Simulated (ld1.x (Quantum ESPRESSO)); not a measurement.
**Ho: generating and testing an ultrasoft potential**

Aim: build the potential from the settings below, then test how well it stands in for the atom: other configurations, scattering, ghost states and the plane-wave cutoff that it needs.

The numbers are computed with ld1.x (Quantum ESPRESSO) 7.5 (PBE, scalar-relativistic, spin-unpolarised reference atom).

### 1 The atom and the settings

Typed settings, in words:

```
element                 : holmium (Ho, Z = 67)
type                    : ultrasoft
frozen core             : [Kr] 4d10
valence charge          : 21
reference configuration : 4f11 5s2 5p6 5d0 6s2 6p0
partial waves           : 5s (bound): rcut 1.90, rcutus 2.05 bohr; 6s (bound): rcut 1.90, rcutus 2.05 bohr; 5p (bound): rcut 2.00, rcutus 2.25 bohr; 6p (bound, empty): rcut 2.00, rcutus 2.25 bohr; 5d (bound, empty): rcut 3.15, rcutus 3.35 bohr; 5d channel at 2.4 Ry: rcut 3.15, rcutus 3.35 bohr; 4f (bound): rcut 1.20, rcutus 1.40 bohr; 4f channel at 0.65 Ry: rcut 1.20, rcutus 1.40 bohr
local potential         : all-electron potential smoothed inside 2.70 bohr (lloc = -1)
core correction         : Bessel-smoothed model core, default radius (core density twice the valence density)
augmentation charge     : PSQ, inside the norm-conserving radii
```

An earlier all-electron run gives the scale for the radii.

All-electron outer shells of the reference configuration (PBE, scalar-relativistic, ld1.x):

```csv
shell,level (eV),outermost node (bohr),outermost maximum (bohr)
4p,-302.99,0.27,0.51
4d,-159.15,0.25,0.53
5s,-50.38,0.61,1.14
5p,-25.87,0.66,1.29
6s,-3.79,1.55,3.43
4f,-3.14,–,0.53
6p,-1.15,1.90,4.75
5d,-1.04,0.75,2.11
```

### 2 The generation run

Input file Ho.in:

```
 &input
   title='Ho', zed=67., rel=1, dft='PBE', iswitch=3,
   config='[Xe] 4f11 5d0 6s2 6p0',
   nld=4, rlderiv=3.65, eminld=-6.0, emaxld=5.0, deld=0.02
 /
 &inputp
   pseudotype=3, tm=.true., lloc=-1, rcloc=2.70,
   nlcc=.true., new_core_ps=.true.,
   which_augfun='PSQ', rmatch_augfun_nc=.true.,
   file_pseudopw='Ho.UPF', file_wfcaegen='ae.wfc', file_wfcncgen='nc.wfc', file_beta='beta', file_chi='chi', file_wfcusgen='us.wfc'
 /
8
5S  1  0   2.00   0.00  1.90  2.05  0.0
6S  2  0   2.00   0.00  1.90  2.05  0.0
5P  2  1   6.00   0.00  2.00  2.25  0.0
6P  3  1   0.00   0.00  2.00  2.25  0.0
5D  3  2   0.00   0.00  3.15  3.35  0.0
5D  3  2   0.00   2.40  3.15  3.35  0.0
4F  4  3  11.00   0.00  1.20  1.40  0.0
4F  4  3   0.00   0.65  1.20  1.40  0.0
 &test
   configts(1)='4f11 5s2 5p6 5d0 6s2 6p0'
 /
```

Launch:

```sh
$ ld1.x < Ho.in > Ho.out
```

The output, Ho.out (without the banner and most projector matrices):

```text
     Program LD1 v.7.5
     --------------------------- All-electron run ----------------------------

     Ho
     scalar relativistic calculation

     atomic number is 67.00
     dft =PBE   lsd =0 sic =0 latt =0  beta=0.20 tr2=1.0E-14
     Exchange-correlation= PBE
                           (   1   4   3   4   0   0   0)
     mesh =1265 r(mesh) =  99.01857 a.u. xmin = -7.00 dx = 0.01250
     1 Ry =  13.60569312 eV, c = 137.03599908

     n l     nl                  e(Ry)          e(Ha)          e(eV)
     1 0     1S 1( 2.00)     -4079.2450     -2039.6225    -55500.9551
     2 0     2S 1( 2.00)      -682.3114      -341.1557     -9283.3201
     2 1     2P 1( 6.00)      -604.4129      -302.2064     -8223.4560
     3 0     3S 1( 2.00)      -152.3901       -76.1951     -2073.3734
     3 1     3P 1( 6.00)      -128.5900       -64.2950     -1749.5567
     4 0     4S 1( 2.00)       -30.0998       -15.0499      -409.5280
     4 1     4P 1( 6.00)       -22.2694       -11.1347      -302.9907
     3 2     3D 1(10.00)       -98.4148       -49.2074     -1339.0017
     5 0     5S 1( 2.00)        -3.7025        -1.8513       -50.3753
     5 1     5P 1( 6.00)        -1.9011        -0.9505       -25.8656
     4 2     4D 1(10.00)       -11.6975        -5.8488      -159.1532
     4 3     4F 1(11.00)        -0.2309        -0.1155        -3.1421
     5 2     5D 1( 0.00)        -0.0766        -0.0383        -1.0416
     6 0     6S 1( 2.00)        -0.2784        -0.1392        -3.7880
     6 1     6P 1( 0.00)        -0.0843        -0.0421        -1.1463

     final scf error:  9.4E-15 reached in  24 iterations

     Etot =  -25232.704068 Ry,  -12616.352034 Ha, -343308.428208 eV

     Ekin =   27292.082600 Ry,   13646.041300 Ha,  371327.700541 eV
     Encl =  -61840.447780 Ry,  -30920.223890 Ha, -841382.155079 eV
     Eh   =    9856.161961 Ry,    4928.080980 Ha,  134099.915006 eV
     Exc  =    -540.500848 Ry,    -270.250424 Ha,   -7353.888677 eV

     normalization and overlap integrals

     s(1S/1S) =  1.000000  <r> =   0.0207  <r2> =    0.0006  r(max) =   0.0132
     s(2S/2S) =  1.000000  <r> =   0.0881  <r2> =    0.0092  r(max) =   0.0749
     s(2P/2P) =  1.000000  <r> =   0.0781  <r2> =    0.0074  r(max) =   0.0605
     s(3S/3S) =  1.000000  <r> =   0.2298  <r2> =    0.0604  r(max) =   0.2113
     s(3P/3P) =  1.000000  <r> =   0.2289  <r2> =    0.0607  r(max) =   0.2086
     s(4S/4S) =  1.000000  <r> =   0.5188  <r2> =    0.3038  r(max) =   0.4821
     s(4P/4P) =  1.000000  <r> =   0.5501  <r2> =    0.3443  r(max) =   0.5068
     s(3D/3D) =  1.000000  <r> =   0.2079  <r2> =    0.0507  r(max) =   0.1687
     s(5S/5S) =  1.000000  <r> =   1.2768  <r2> =    1.8375  r(max) =   1.1420
     s(5P/5P) =  1.000000  <r> =   1.5214  <r2> =    2.6430  r(max) =   1.2941
     s(4D/4D) =  1.000000  <r> =   0.5964  <r2> =    0.4131  r(max) =   0.5261
     s(4F/4F) =  1.000001  <r> =   0.8561  <r2> =    1.0316  r(max) =   0.5261
     s(5D/5D) =  1.000000  <r> =   3.5967  <r2> =   16.9538  r(max) =   2.1071
     s(6S/6S) =  1.000000  <r> =   4.0657  <r2> =   18.8738  r(max) =   3.4308
     s(6P/6P) =  1.000000  <r> =   5.9222  <r2> =   40.6555  r(max) =   4.7484

     ------------------------ End of All-electron run ------------------------

     --------------------- Generating US pseudopotential ---------------------

      Generating local potential from pseudized AE potential:
      Matching radius rcloc =   2.7000

      Local pseudo, rcloc= 2.706 Estimated cut-off energy=     3.39 Ry

      Computing core charge for nlcc:

       r > 0.71 : true rho core
      Core charge pseudized with two Bessel functions
      Integrated core pseudo-charge :  27.28
      Wfc-us  5S rcutus= 2.055  Estimated cut-off energy=    13.03 Ry
      Wfc-us  6S rcutus= 2.055  Estimated cut-off energy=    26.19 Ry
      Wfc-us  5P rcutus= 2.271  Estimated cut-off energy=    16.33 Ry
      Wfc-us  6P rcutus= 2.271  Estimated cut-off energy=    29.50 Ry
      Wfc-us  5D rcutus= 3.388  Estimated cut-off energy=     9.87 Ry
      Wfc-us  5D rcutus= 3.388  Estimated cut-off energy=    10.49 Ry
      Wfc-us  4F rcutus= 1.412  Estimated cut-off energy=    79.81 Ry
      Wfc-us  4F rcutus= 1.412  Estimated cut-off energy=   110.09 Ry

     Q pseudized with Bessel functions
     Expected ecutrho=     413.6157 due to l1=  3   l2=  3

     ------------------- End of pseudopotential generation -------------------

     [... the all-electron block is printed once more ...]


     Computing logarithmic derivative in   3.62943
     Computing logarithmic derivative in   3.62943
     Computing the partial wave expansion
     R is outside the sphere for l=    0 j= 0.00
     R is outside the sphere for l=    0 j= 0.00
     R is outside the sphere for l=    1 j= 0.00
     R is outside the sphere for l=    1 j= 0.00
     R is outside the sphere for l=    2 j= 0.00
     R is outside the sphere for l=    2 j= 0.00
     R is outside the sphere for l=    3 j= 0.00
     R is outside the sphere for l=    3 j= 0.00

     ---------------------- Testing the pseudopotential ----------------------

     Ho
     scalar relativistic calculation

     atomic number is 67.00   valence charge is 21.00
     dft =PBE   lsd =0 sic =0 latt =0  beta=0.20 tr2=1.0E-14
     mesh =1265 r(mesh) =  99.01857 xmin = -7.00 dx = 0.01250

     n l     nl             e AE (Ry)        e PS (Ry)    De AE-PS (Ry)
     4 3     4F   1(11.00)       -0.23094       -0.23089       -0.00005
     1 0     5S   1( 2.00)       -3.70252       -3.70249       -0.00003
     2 1     5P   1( 6.00)       -1.90109       -1.90107       -0.00002
     3 2     5D   1( 0.00)       -0.07655       -0.07654       -0.00001
     2 0     6S   1( 2.00)       -0.27842       -0.27841       -0.00001
     3 1     6P   1( 0.00)       -0.08425       -0.08425       -0.00000

     eps = 5.1E-16  iter =  9

     Etot =  -25232.704068 Ry,  -12616.352034 Ha, -343308.428208 eV
     Etotps =  -455.331859 Ry,    -227.665930 Ha,   -6195.105545 eV

     Ekin =      75.086619 Ry,      37.543310 Ha,    1021.605502 eV
     Encl =    -679.849705 Ry,    -339.924852 Ha,   -9249.826456 eV
     Ehrt =     328.466653 Ry,     164.233326 Ha,    4469.016479 eV
     Ecxc =    -163.507559 Ry,     -81.753779 Ha,   -2224.633665 eV
     (Ecc =    -110.300746 Ry,     -55.150373 Ha,   -1500.718096 eV)
     Epseu=     -15.527868 Ry,      -7.763934 Ha,    -211.267406 eV

     ---------------------- End of pseudopotential test ----------------------
```

Run time: 3.4 s. Hardware: 1 thread of Intel Xeon 6975P-C, shared host. (Generation and the later configuration tests together.)

All-electron and pseudo partial waves u(r) = r·R(r), from the program's wave files:

| r (bohr) | 5d AE | 5d PS | 6s AE | 6s PS |
| --- | --- | --- | --- | --- |
| 0.168 | 0.1100 | 0.0007 | -0.1027 | -0.1926 |
| 0.335 | -0.1371 | 0.0053 | 0.1124 | -0.3530 |
| 0.503 | -0.1909 | 0.0174 | 0.1030 | -0.4589 |
| 0.670 | -0.0726 | 0.0392 | -0.0764 | -0.4972 |
| 0.838 | 0.0861 | 0.0720 | -0.2098 | -0.4703 |
| 1.005 | 0.2262 | 0.1151 | -0.2471 | -0.3914 |
| 1.172 | 0.3345 | 0.1667 | -0.2092 | -0.2798 |
| 1.340 | 0.4122 | 0.2241 | -0.1264 | -0.1544 |
| 1.508 | 0.4643 | 0.2835 | -0.0237 | -0.0310 |
| 1.675 | 0.4966 | 0.3402 | 0.0815 | 0.0813 |
| 1.842 | 0.5146 | 0.3912 | 0.1804 | 0.1809 |
| 2.010 | 0.5224 | 0.4335 | 0.2687 | 0.2687 |
| 2.178 | 0.5230 | 0.4650 | 0.3436 | 0.3436 |
| 2.345 | 0.5189 | 0.4851 | 0.4049 | 0.4049 |
| 2.512 | 0.5114 | 0.4947 | 0.4536 | 0.4536 |
| 2.680 | 0.5019 | 0.4954 | 0.4913 | 0.4913 |
| 2.848 | 0.4910 | 0.4894 | 0.5189 | 0.5189 |
| 3.015 | 0.4795 | 0.4794 | 0.5377 | 0.5377 |
| 3.182 | 0.4675 | 0.4676 | 0.5493 | 0.5493 |
| 3.350 | 0.4552 | 0.4552 | 0.5544 | 0.5544 |
| 3.518 | 0.4425 | 0.4425 | 0.5541 | 0.5541 |
| 3.685 | 0.4298 | 0.4298 | 0.5490 | 0.5490 |
| 3.852 | 0.4168 | 0.4168 | 0.5400 | 0.5400 |
| 4.020 | 0.4035 | 0.4035 | 0.5277 | 0.5277 |
| 4.188 | 0.3902 | 0.3902 | 0.5126 | 0.5126 |
| 4.355 | 0.3768 | 0.3768 | 0.4955 | 0.4955 |

[end of part 1 of 2]
